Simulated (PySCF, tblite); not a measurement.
**C₆H₈F+: geometry, infrared bands and NMR shifts**

Wanted: the infrared bands and NMR shifts of C₆H₈F+ (`C[c+]1cc1[C@H](C)F`), by calculation.

Programs: tblite 0.8.0 and PySCF 2.14.0, with density-fitted response routines of our own. Each step states its level of theory. These are calculated values for one molecule in the gas phase, unless marked as measured. Atoms are numbered from 0 throughout.

### Step 1. The molecule as given

15 atoms, charge 1, multiplicity 1; geometry from: force field or distance geometry start.

Bonds of the start (Å): C0–C1 1.49, C1–C2 1.35, C2–C3 1.37, C3–C4 1.51, C4–C5 1.51, C4–F6 1.37, C3–C1 1.38, C0–H7 1.10, C0–H8 1.12, C0–H9 1.11, C2–H10 1.10, C4–H11 1.11, C5–H12 1.11, C5–H13 1.11, C5–H14 1.10.

### Step 2. Relaxing the molecule with GFN2-xTB

The job: settings as JSON, then the geometry in Å.

```
{"job": {"kind": "relax", "xc": "GFN2-xTB", "basis": "xTB"}, "charge": 1, "multiplicity": 1}
C      2.512300    -0.017300     0.417100
C      1.304800     0.274700    -0.412600
C      0.656000     0.895100    -1.427100
C     -0.033400     0.016100    -0.627700
C     -1.307000    -0.702600    -0.256300
C     -2.124300     0.094000     0.733100
F     -1.062000    -1.984300     0.173900
H      3.435300     0.114400    -0.160000
H      2.490800    -1.066000     0.821300
H      2.509400     0.701800     1.257400
H      0.599800     1.581000    -2.280800
H     -1.907500    -0.780600    -1.183800
H     -2.027300     1.185000     0.565600
H     -3.197400    -0.137700     0.594700
H     -1.853800    -0.165700     1.763300
```

Command:

```console
OMP_NUM_THREADS=1 python probes_run.py task.json out
```

The driver reads the jobs from task.json and runs them one after another.

Output:

```text
step      E/eV     max force
  0    -574.15869    3.930
  1    -574.19396    4.083
  2    -574.33812    0.587
  3    -574.36370    0.453
  4    -574.39259    0.528
  5    -574.40153    0.247
  6    -574.40818    0.161
  7    -574.41367    0.243
  8    -574.41706    0.179
  9    -574.41958    0.161
 10    -574.42261    0.160
 11    -574.42594    0.199
 12    -574.42852    0.141
 13    -574.42999    0.088
 14    -574.43108    0.082
 15    -574.43255    0.149
 16    -574.43451    0.171
 17    -574.43659    0.116
 18    -574.43843    0.109
 19    -574.44029    0.119
 20    -574.44248    0.189
 21    -574.44494    0.182
 22    -574.44744    0.126
 23    -574.44981    0.125
 24    -574.45219    0.137
 25    -574.45490    0.164
 26    -574.45793    0.169
 27    -574.46131    0.140
 28    -574.46535    0.164
 29    -574.46972    0.219
 30    -574.47328    0.188
 31    -574.47560    0.114
 32    -574.47736    0.207
 33    -574.47940    0.118
 34    -574.48208    0.079
 35    -574.48333    0.102
 36    -574.48431    0.115
 37    -574.48525    0.113
 38    -574.48674    0.134
 39    -574.48817    0.130
 40    -574.48928    0.091
 41    -574.49018    0.078
 42    -574.49105    0.098
 43    -574.49229    0.138
 44    -574.49419    0.121
 45    -574.49626    0.153
 46    -574.49839    0.187
 47    -574.50142    0.220
 48    -574.50446    0.195
 49    -574.50657    0.117
 50    -574.50689    0.137
 51    -574.50762    0.069
 52    -574.50798    0.046
 53    -574.50834    0.037
 54    -574.50872    0.049
 55    -574.50898    0.049
 56    -574.50922    0.043
 57    -574.50945    0.033
 58    -574.50976    0.036
 59    -574.51014    0.032
 60    -574.51054    0.039
 61    -574.51088    0.042
 62    -574.51112    0.036
 63    -574.51131    0.036
 64    -574.51149    0.031
 65    -574.51169    0.032
 66    -574.51192    0.036
 67    -574.51213    0.035
 68    -574.51233    0.041
 69    -574.51255    0.056
 70    -574.51279    0.038
 71    -574.51308    0.045
 72    -574.51343    0.050
 73    -574.51390    0.047
 74    -574.51446    0.054
 75    -574.51514    0.051
 76    -574.51570    0.043
 77    -574.51605    0.044
 78    -574.51632    0.037
 79    -574.51658    0.044
 80    -574.51679    0.037
 81    -574.51691    0.028
 82    -574.51698    0.019
 83    -574.51705    0.022
 84    -574.51715    0.025
 85    -574.51726    0.027
 86    -574.51739    0.028
 87    -574.51753    0.033
 88    -574.51767    0.034
 89    -574.51785    0.030
 90    -574.51806    0.035
 91    -574.51830    0.034
 92    -574.51847    0.026
 93    -574.51856    0.021
 94    -574.51862    0.021
 95    -574.51867    0.023
 96    -574.51874    0.020
 97    -574.51881    0.022
 98    -574.51888    0.024
 99    -574.51896    0.025
100    -574.51909    0.031
101    -574.51925    0.032
102    -574.51940    0.024
103    -574.51946    0.011
104    -574.51948    0.008
```

Hardware: 1 thread of Arm Neoverse V2, shared host.

Step by step: (not every step is listed)

```csv
step,energy from step 0 (eV),largest force (eV/Å)
0,0.0000,3.9295
1,-0.0353,4.0825
2,-0.1794,0.5875
3,-0.2050,0.4529
4,-0.2339,0.5277
5,-0.2428,0.2471
6,-0.2495,0.1615
7,-0.2550,0.2433
8,-0.2584,0.1786
17,-0.2779,0.1161
26,-0.2992,0.1691
35,-0.3246,0.1016
44,-0.3355,0.1210
53,-0.3496,0.0366
62,-0.3524,0.0364
71,-0.3544,0.0449
80,-0.3581,0.0367
89,-0.3592,0.0300
98,-0.3602,0.0240
99,-0.3603,0.0251
100,-0.3604,0.0310
101,-0.3606,0.0318
102,-0.3607,0.0235
103,-0.3608,0.0110
104,-0.3608,0.0081
```

Close pairs (by a distance rule), those that changed most:

```csv
bond,before (Å),after (Å),change (Å)
C0–C1,1.494,1.429,-0.065
C3–C4,1.509,1.455,-0.054
C0–H8,1.124,1.091,-0.034
C2–H10,1.097,1.067,-0.029
C1–C2,1.355,1.382,+0.027
C1–C3,1.380,1.407,+0.027
C4–C5,1.510,1.534,+0.024
C5–H12,1.108,1.085,-0.023
```

The end geometry stands in the next job.

### Step 3. Harmonic vibrations with GFN2-xTB

The job: settings as JSON, then the geometry in Å.

```
{"job": {"kind": "ir", "xc": "GFN2-xTB", "basis": "xTB"}, "charge": 1, "multiplicity": 1}
C      2.579724    -0.208652     0.261719
C      1.346481     0.230345    -0.312343
C      0.611370     1.104121    -1.090934
C     -0.039361     0.055833    -0.480487
C     -1.243514    -0.696034    -0.162101
C     -2.295478     0.184157     0.524722
F     -0.906594    -1.753027     0.639632
H      3.429179     0.041609    -0.375038
H      2.553942    -1.271996     0.502382
H      2.725521     0.330509     1.205607
H      0.557281     1.963349    -1.722040
H     -1.659113    -1.121872    -1.092067
H     -2.605726     0.988787    -0.134289
H     -3.156890    -0.434884     0.762746
H     -1.901238     0.595744     1.450580
```

Output:

```text
mode    cm-1     km/mol
  1      14.9      9.09
  2      57.0      4.46
  3     111.9      4.94
  4     162.1      1.10
  5     197.0      0.61
  6     313.0      0.62
  7     348.0      1.31
  8     382.4     12.39
  9     523.8      6.55
 10     551.5      4.68
 11     734.2      0.33
 12     793.8     16.74
 13     857.7      3.98
 14     908.0     15.12
 15     925.1     35.84
 16     942.0      9.79
 17    1002.5     37.07
 18    1034.9     10.42
 19    1063.6     40.73
 20    1102.9     71.92
 21    1174.6      7.73
 22    1209.4     23.17
 23    1221.0     27.57
 24    1317.1    220.47
 25    1354.7     43.25
 26    1375.8     64.00
 27    1388.1     27.13
 28    1439.3     82.16
 29    1446.3    285.31
 30    1463.1     24.85
 31    1880.1     45.18
 32    2833.8     11.07
 33    2937.0     36.75
 34    3010.4     27.09
 35    3023.9      7.29
 36    3058.4      1.35
 37    3062.1      2.64
 38    3073.3      1.73
 39    3190.7     68.71
```

The strongest bands and the atoms that carry them (share of the mass-weighted mode):

```csv
cm⁻¹,km/mol,atoms
1103,71.9,"C4 31 %, H12 17 %, H11 13 %, F6 12 %"
1317,220.5,"H7 32 %, H9 31 %, H8 21 %, C0 14 %"
1355,43.2,"H9 44 %, H8 31 %, H7 21 %"
1376,64.0,"H8 21 %, H7 17 %, H12 12 %, H13 10 %"
1439,82.2,"H12 33 %, H14 23 %"
1446,285.3,"H12 19 %, C3 16 %, H13 14 %, C1 13 %"
1880,45.2,"C1 41 %, C3 34 %, C2 18 %"
3191,68.7,H10 90 %
```

### Step 4. Shielding tensors: PBE0/pcSseg-1

Same as in step 3 but for these lines:

```diff
@@ -1,2 +1,2 @@
-{"job": {"kind": "ir", "xc": "GFN2-xTB", "basis": "xTB"}, "charge": 1, "multiplicity": 1}
+{"job": {"kind": "nmr", "xc": "PBE0", "basis": "pcSseg-1"}, "charge": 1, "multiplicity": 1}
 C      2.579724    -0.208652     0.261719
```

Method: GIAO PBE0/pcSseg-1 NMR shielding, non-relativistic, gas phase.

Output:

```text
coarse grid: 12568 points
cycle   1  E = -332.4226376974  dE =  1.320e+00  |g| = 5.495e-01  |ddm| = 3.422e+00
cycle   2  E = -332.3816088507  dE =  4.103e-02  |g| = 7.713e-01  |ddm| = 1.504e+00
cycle   3  E = -332.4835046397  dE = -1.019e-01  |g| = 7.456e-02  |ddm| = 7.589e-01
cycle   4  E = -332.4842686446  dE = -7.640e-04  |g| = 3.812e-02  |ddm| = 8.580e-02
cycle   5  E = -332.4845926161  dE = -3.240e-04  |g| = 7.575e-03  |ddm| = 3.543e-02
cycle   6  E = -332.4846031616  dE = -1.055e-05  |g| = 3.127e-03  |ddm| = 9.444e-03
cycle   7  E = -332.4846054065  dE = -2.245e-06  |g| = 3.440e-04  |ddm| = 3.049e-03
final grid: 121832 points
cycle   8  E = -332.5331589928  dE = -3.484e-05  |g| = 7.714e-03  |ddm| = 3.319e-02
cycle   9  E = -332.5331560149  dE =  2.978e-06  |g| = 9.085e-03  |ddm| = 1.301e-02
cycle  10  E = -332.5331730477  dE = -1.703e-05  |g| = 1.315e-03  |ddm| = 7.130e-03
cycle  11  E = -332.5331733303  dE = -2.827e-07  |g| = 1.721e-04  |ddm| = 1.139e-03
cycle  12  E = -332.5331733339  dE = -3.537e-09  |g| = 9.664e-05  |ddm| = 1.983e-04
cycle  13  E = -332.5331733361  dE = -2.223e-09  |g| = 1.719e-05  |ddm| = 1.002e-04
cycle  14  E = -332.5331733362  dE = -5.730e-11  |g| = 5.921e-06  |ddm| = 1.949e-05
converged SCF energy = -332.5331733362

GIAO shielding tensors (ppm)
atom      isotropic    diamagn.    paramagn.     s11        s22        s33       span
  0 C      171.793     249.348     -77.556    148.569    178.663    188.146     39.577
  1 C       -6.049     263.481    -269.530   -153.498    -58.982    194.334    347.832
  2 C       15.413     255.649    -240.236    -96.747    -48.979    191.964    288.711
  3 C       -9.268     254.868    -264.137   -158.975    -52.066    183.236    342.211
  4 C       96.207     240.310    -144.103     64.838     87.225    136.557     71.719
  5 C      164.793     249.230     -84.437    140.322    168.229    185.828     45.507
  6 F      381.122     474.534     -93.412    349.590    387.451    406.326     56.736
  7 H       27.894      24.309       3.585     23.255     25.911     34.514     11.259
  8 H       27.595      28.188      -0.593     22.536     26.935     33.315     10.779
  9 H       28.308      26.659       1.649     24.644     25.203     35.076     10.432
 10 H       21.880      33.094     -11.214     19.558     22.223     23.858      4.301
 11 H       24.912      27.091      -2.178     21.539     24.690     28.507      6.968
 12 H       29.891      28.491       1.401     25.529     27.589     36.556     11.027
 13 H       28.854      26.671       2.184     24.799     26.376     35.387     10.588
 14 H       29.634      29.759      -0.125     25.974     28.289     34.639      8.665
```

Run time: 19 s. Hardware: 1 thread of Arm Neoverse V2, shared host; peak memory 0.73 GiB.

The references, computed at this level on geometries of the same kind, shield at (ppm): 1H TMS 31.72, 13C TMS 186.9, 19F CFCl3 170.9. Their shielding less the atom's gives the shift. The references are single molecules in the gas phase. Atoms listed in one row are averaged.

```csv
atoms,σ (ppm),δ (ppm)
C3,-9.3,196.2
C1,-6.0,193.0
C2,15.4,171.5
C4,96.2,90.7
C5,164.8,22.1
C0,171.8,15.1
H10,21.88,9.84
H11,24.91,6.80
"H7, H8, H9",27.93,3.78
"H12, H13, H14",29.46,2.26
F6,381.1,-210.2
```

The run also stored atomic charges by several schemes (e):

```csv
atoms,Mulliken,IAO,Hirshfeld,ESP fit
C0,-0.15,-0.46,-0.06,-0.54
C1,-0.03,0.21,0.16,0.36
C2,0.09,0.01,0.11,-0.10
C3,0.07,0.16,0.13,0.09
C4,0.15,0.16,0.10,0.29
C5,-0.27,-0.43,-0.10,-0.43
F6,-0.29,-0.30,-0.08,-0.23
```

Mayer bond orders: C0–C1 1.19, C1–C2 1.18, C2–C3 1.21, C3–C4 0.97, C4–C5 1.04, C4–F6 0.90, C3–C1 1.16.

Ring of atoms C1, C2, C3: NICS(0) -24.5, NICS(1) -14.2, NICS(1)zz -24.2 ppm.

In rings of three or four atoms NICS is ruled by the nearby σ bonds, so it says little on aromaticity.

The fields below are evaluated on a grid from the run's orbitals.

Frontier orbitals at PBE0/pcSseg-1, with the share of their density that lies nearest to each atom:

```csv
orbital,energy (eV),lies on
HOMO,-14.31,"F6 39 %; H11 16 %; C4, C5 about 12 % each"
LUMO,-6.78,C2 44 %; C3 24 %; H10 12 %
```

ELF in a plane through or near 8 of the atoms.

Values, 10 rows by 14 columns:
```
0.00 0.00 0.00 0.00 0.00 0.00 0.00 0.00 0.00 0.00 0.00 0.00 0.00 0.00
0.00 0.00 0.00 0.00 0.00 0.00 0.01 0.00 0.00 0.00 0.00 0.00 0.00 0.00
0.00 0.00 0.00 0.00 0.00 0.83 1.00 0.76 0.00 0.00 0.00 0.00 0.00 0.00
0.00 0.00 0.00 0.00 0.04 0.60 0.75 0.53 0.02 0.06 0.48 0.00 0.00 0.00
0.00 0.00 0.83 0.97 0.21 0.73 0.57 0.67 0.20 0.27 0.74 0.04 0.00 0.00
0.00 0.00 0.94 0.99 0.50 0.72 0.91 0.78 0.33 0.87 0.64 0.79 0.01 0.00
0.00 0.00 0.01 0.58 1.00 0.36 0.01 0.58 0.76 0.14 0.32 0.76 0.00 0.00
0.00 0.00 0.00 0.27 0.96 0.12 0.01 0.49 0.76 0.41 0.00 0.00 0.00 0.00
0.00 0.00 0.00 0.00 0.00 0.00 0.00 0.00 0.00 0.00 0.00 0.00 0.00 0.00
0.00 0.00 0.00 0.00 0.00 0.00 0.00 0.00 0.00 0.00 0.00 0.00 0.00 0.00
```
The map spans 12.1 Å across and 10.3 Å up, centred on the molecule. Atoms in the plane (x, y in Å): C1 (-1.4, 0.3), C2 (-0.7, 1.5), C3 (0.0, 0.3), C4 (1.2, -0.4), F6 (1.0, -1.7), H7 (-3.4, 0.1), H8 (-2.5, -1.4), H10 (-0.7, 2.6).

On the surface of density 0.002 e/bohr³ the electrostatic potential runs from 2.48 V near F6 to 5.92 V near H10.

### Step 5. Results

| quantity | value |
| --- | --- |
| strongest single infrared mode (GFN2-xTB) | 1446 cm⁻¹, 285 km/mol |
| zero-point energy (GFN2-xTB) | 73.6 kcal/mol |
| 13C shifts against TMS (PBE0/pcSseg-1) | 196.2, 193.0, 171.5, 90.7, 22.1, 15.1 ppm |
| 1H shifts against TMS (PBE0/pcSseg-1) | 9.84, 6.80, 3.78, 2.26 ppm |
| 19F shifts against CFCl3 (PBE0/pcSseg-1) | -210.2 ppm |

In words: Over 104 steps the energy fell by 0.361 eV; of the bonded pairs, C0–C1 changed most, 1.494 to 1.429 Å. No mode is imaginary among the 39: a minimum at this level. The strongest single mode, at 1446 cm⁻¹, has its largest shares on H12, C3, H13 and C1 (the list is cut at 4 atoms). Unscaled tight-binding wavenumbers are off by several per cent, some by more. Its intensities can rank the bands wrongly. By nearest atom (PBE0/pcSseg-1), the HOMO sits on F6 39 %; H11 16 % and the LUMO on C2 44 %; C3 24 %.
